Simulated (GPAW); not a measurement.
Here is a GPAW 26.7.0 calculation.

The input run.py:

```python
from ase import Atoms
from ase.filters import FrechetCellFilter
from ase.io import write
from ase.optimize import BFGS
from ase.units import GPa
from gpaw import GPAW, PW

atoms = Atoms(['Nb', 'Si'],
              cell=[[3.15644, 0.0, 0.0],
                    [0.0, 3.15644, 0.0],
                    [0.0, 0.0, 3.15644]],
              scaled_positions=[[0.0, 0.0, 0.0],
                                [0.5, 0.5, 0.5]],
              pbc=True)

calc = GPAW(mode=PW(600),
            xc='LDA',
            kpts={'size': (8, 8, 8), 'gamma': True},
            occupations={'name': 'fermi-dirac', 'width': 0.05},
            nbands=19,
            convergence={'density': 1e-05, 'forces': 0.0001},
            maxiter=150,
            txt='gpaw.txt')
atoms.calc = calc
opt = BFGS(FrechetCellFilter(atoms, scalar_pressure=30 * GPa), trajectory='relax.traj', logfile='-')
done = opt.run(fmax=0.02, steps=60)
calc.write('gs.gpw')
write('result.traj', atoms)
print('Converged:', done)
print('Cell:', atoms.cell.cellpar().round(4))
print('Volume:', round(atoms.get_volume(), 4))
print(atoms.get_scaled_positions().round(5))
```

Potentials or basis: the program's PAW data sets (release 1.2.1) made for this functional, pw.

Run with:

```sh
$ OMP_NUM_THREADS=1 python run.py
```

Problem. What does it give for the band gap on the k mesh?

Solution. None (metal or under the smearing width).

Problem. What does it give for the space group after relaxing (to 0.05 Å)?

Solution. Pm-3m (No. 221).

Problem. Estimate the relaxed cell.

Solution. a = 2.982 Å, b = 2.982 Å, c = 2.982 Å, α = 90.00°, β = 90.00°, γ = 90.00°.

The path:
```
step  energy change (eV)  largest force (eV/Å)  pressure (GPa)  volume (Å³)
   1              0.0000                0.0000           -8.22        31.45
   2             -0.0193                0.0000            6.70        29.02
   3              0.3231                0.0000           34.04        26.17
   4              0.2500                0.0000           29.68        26.54
   5              0.2552                0.0000           30.00        26.51
```

Caveat: the real-space grid changes only in steps as the cell moves; the volume moved by over 15 % at a fixed basis, so the end points are rough.

Cost: the LDA cell relaxation behind this (2 atoms in its input) took 29 s on one thread of Intel Xeon 6975P-C (Granite Rapids). The host was shared with other jobs.
